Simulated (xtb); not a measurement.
# GFN1-xTB run of CH5F2PSi (SMILES FC(F)[SiH2]P)

What is the vertical ionisation energy of CH5F2PSi at GFN1-xTB? 

The calculation is run with xtb 6.7.1.

17 further runs of the same task are left out: 17 set aside as unsound or not needed.

## 1. The structure to begin with

CH5F2PSi: 10 atoms, total charge 0, spin state singlet. SMILES: `FC(F)[SiH2]P`. The shape is that of a GFN2-xTB optimisation. This is one conformer, not always the lowest.

Bond lengths: F1–C2 1.360 Å, C2–F3 1.364 Å, C2–Si4 1.948 Å, Si4–P5 2.240 Å, C2–H6 1.100 Å, Si4–H7 1.460 Å, Si4–H8 1.463 Å, P5–H9 1.389 Å, P5–H10 1.387 Å. Some angles: F1–C2–F3 106.0°, F1–C2–Si4 111.1°, F3–C2–Si4 110.0°, C2–Si4–P5 109.9°, F1–C2–H6 106.8°, F3–C2–H6 106.7°, Si4–C2–H6 115.8°, C2–Si4–H7 105.7°, C2–Si4–H8 104.9°, P5–Si4–H7 111.1°.

## 2. Energy and gradient at GFN1-xTB

Contents of input.inp:

```
$chrg 0
$spin 0
$end
```

Contents of mol.coord:

```
$coord
      0.613764148017     -4.158795871509      2.001673500249  f
      0.877947860240     -1.638260269222      1.577637855144  c
     -0.075891401165     -0.461849064859      3.663158503542  f
     -0.991879448294     -0.597285736210     -1.417275696208  si
     -0.691431891739      3.594107910948     -1.919432619305  p
      2.918908766619     -1.244932673642      1.552315525074  h
     -3.605427370435     -1.359998097371     -0.966727193575  h
      0.190371009795     -1.969132416383     -3.505706522838  h
      1.910607598303      3.684210052570     -1.585650293912  h
     -1.146950374080      4.151936165677      0.599988044569  h
$end
```

The run is started by

```sh
$ xtb mol.coord --json --input input.inp --gfn 1 --grad > mol.out 2> xtb.err
```

The log of the run:

```text
* xtb version 6.7.1
[...]
          :  # basis functions                  42          :
[...]
          :  # electrons                        32          :
[...]
          :  Hamiltonian                  GFN1-xTB          :
[...]
          :  net charge                          0          :
          :  unpaired electrons                  0          :
[...]
   *** convergence criteria satisfied after 11 iterations ***
[...]
         ::                     SUMMARY                     ::
         :::::::::::::::::::::::::::::::::::::::::::::::::::::
         :: total energy             -19.583218078172 Eh    ::
         :: gradient norm              0.026303703683 Eh/a0 ::
         :: HOMO-LUMO gap              5.414534889893 eV    ::
         ::.................................................::
         :: SCC energy               -19.664560327026 Eh    ::
         :: -> electrostatic           0.039994209763 Eh    ::
         :: repulsion energy           0.084795961627 Eh    ::
         :: dispersion energy         -0.003453712774 Eh    ::
         :: halogen bond corr.         0.000000000000 Eh    ::
         :: add. restraining           0.000000000000 Eh    ::
         :: total charge              -0.000000000000 e     ::
         :::::::::::::::::::::::::::::::::::::::::::::::::::::
[...]
        16        2.0000           -0.4198185             -11.4238 (HOMO)
        17                         -0.2208380              -6.0093 (LUMO)
[...]
     #   Z sym  total        # sym  WBO       # sym  WBO       # sym  WBO
 ---------------------------------------------------------------------------
     1   9 f    1.041 --     2 c    0.897
     2   6 c    3.687 --     6 h    0.941     1 f    0.897     4 si   0.892
                             3 f    0.889
     3   9 f    1.039 --     2 c    0.889
     4  14 si   4.248 --     5 p    1.205     7 h    0.920     8 h    0.920
                             2 c    0.892
     5  15 p    3.151 --     4 si   1.205     9 h    0.922    10 h    0.921
     6   1 h    1.028 --     2 c    0.941
     7   1 h    0.992 --     4 si   0.920
     8   1 h    0.991 --     4 si   0.920
     9   1 h    1.001 --     5 p    0.922
    10   1 h    1.000 --     5 p    0.921
 ---------------------------------------------------------------------------
[...]
          | TOTAL ENERGY              -19.583218078172 Eh   |
          | GRADIENT NORM               0.026303703683 Eh/α |
          | HOMO-LUMO GAP               5.414534889893 eV   |
           -------------------------------------------------
[...]
```

Standard error:

```text
normal termination of xtb
```

Run time: 0.033 s. Hardware: 1 thread of Intel Xeon 6975P-C (Granite Rapids), shared host.

## 3. The doublet cation, same level

Contents of detailed.inp:

```
$chrg 1
$spin 1
$end
```

Contents of start.xyz:

```xyz
10

F      0.32479    -2.20074     1.05924
C      0.46459    -0.86693     0.83485
F     -0.04016    -0.24440     1.93846
Si    -0.52488    -0.31607    -0.74999
P     -0.36589     1.90192    -1.01572
H      1.54462    -0.65879     0.82145
H     -1.90791    -0.71968    -0.51157
H      0.10074    -1.04202    -1.85514
H      1.01105     1.94960    -0.83909
H     -0.60694     2.19711     0.31750
```

The run is started by

```sh
$ xtb start.xyz --grad --gfn 1 -I detailed.inp --parallel 1 > out.txt
```

The log of the run:

```text
* xtb version 6.7.1
[...]
          :  # basis functions                  42          :
[...]
          :  # electrons                        31          :
[...]
          :  Hamiltonian                  GFN1-xTB          :
[...]
          :  net charge                          1          :
          :  unpaired electrons                  1          :
[...]
   *** convergence criteria satisfied after 16 iterations ***
[...]
         ::                     SUMMARY                     ::
         :::::::::::::::::::::::::::::::::::::::::::::::::::::
         :: total energy             -19.051976329625 Eh    ::
         :: gradient norm              0.051948582466 Eh/a0 ::
         :: HOMO-LUMO gap              5.154276926830 eV    ::
         ::.................................................::
         :: SCC energy               -19.133318578482 Eh    ::
         :: -> electrostatic           0.141193005980 Eh    ::
         :: repulsion energy           0.084795961630 Eh    ::
         :: dispersion energy         -0.003453712774 Eh    ::
         :: halogen bond corr.         0.000000000000 Eh    ::
         :: add. restraining           0.000000000000 Eh    ::
         :: total charge               1.000000000000 e     ::
         :::::::::::::::::::::::::::::::::::::::::::::::::::::
[...]
        16        1.0059           -0.6429452             -17.4954 (HOMO)
        17                         -0.4535291             -12.3412 (LUMO)
[...]
     #   Z sym  total        # sym  WBO       # sym  WBO       # sym  WBO
 ---------------------------------------------------------------------------
     1   9 F    1.195 --     2 C    0.958
     2   6 C    3.711 --     1 F    0.958     3 F    0.936     6 H    0.899
                             4 Si   0.745     5 P    0.115
     3   9 F    1.157 --     2 C    0.936
     4  14 Si   3.853 --     5 P    0.969     8 H    0.893     7 H    0.891
                             2 C    0.745
     5  15 P    3.097 --     4 Si   0.969     9 H    0.903    10 H    0.900
                             2 C    0.115
     6   1 H    1.008 --     2 C    0.899
     7   1 H    0.989 --     4 Si   0.891
     8   1 H    0.990 --     4 Si   0.893
     9   1 H    0.980 --     5 P    0.903
    10   1 H    0.978 --     5 P    0.900
[...]
          | TOTAL ENERGY              -19.051976329625 Eh   |
          | GRADIENT NORM               0.051948582466 Eh/α |
          | HOMO-LUMO GAP               5.154276926830 eV   |
           -------------------------------------------------
[...]
```

Standard error:

```text
normal termination of xtb
```

Wall time 0.034 s (1 thread of Intel Xeon 6975P-C (Granite Rapids), shared host).

## 4. What came out

At GFN1-xTB:

```
                                          quantity         value
                    singlet CH5F2PSi: total energy  -19.58322 Eh
                   singlet CH5F2PSi: dipole moment        2.36 D
                     singlet CH5F2PSi: HOMO energy     -11.42 eV
                     singlet CH5F2PSi: LUMO energy      -6.01 eV
                   singlet CH5F2PSi: HOMO–LUMO gap       5.41 eV
               singlet CH5F2PSi: dispersion energy  -9.07 kJ/mol
        singlet CH5F2PSi: largest force on an atom    0.782 eV/Å
                      doublet cation: total energy  -19.05198 Eh
       doublet cation: HOMO energy (partly filled)     -17.50 eV
                       doublet cation: LUMO energy     -12.34 eV
                 doublet cation: dispersion energy  -9.07 kJ/mol
          doublet cation: largest force on an atom    1.979 eV/Å
vertical ionisation energy (to the doublet cation)     14.456 eV
```

What this shows: The vertical ionisation energy comes to 14.46 eV (333 kcal/mol). The largest force (singlet CH5F2PSi) is 0.78 eV/Å: the shape isn't a stationary point for this species at this level. No empirical shift is applied, and without it xTB methods put this difference several eV too high. Mulliken charges (singlet CH5F2PSi) run from -0.28 on F3 to +0.34 on C2. Mulliken charges (doublet cation) run from -0.20 on F3 to +0.49 on Si4.
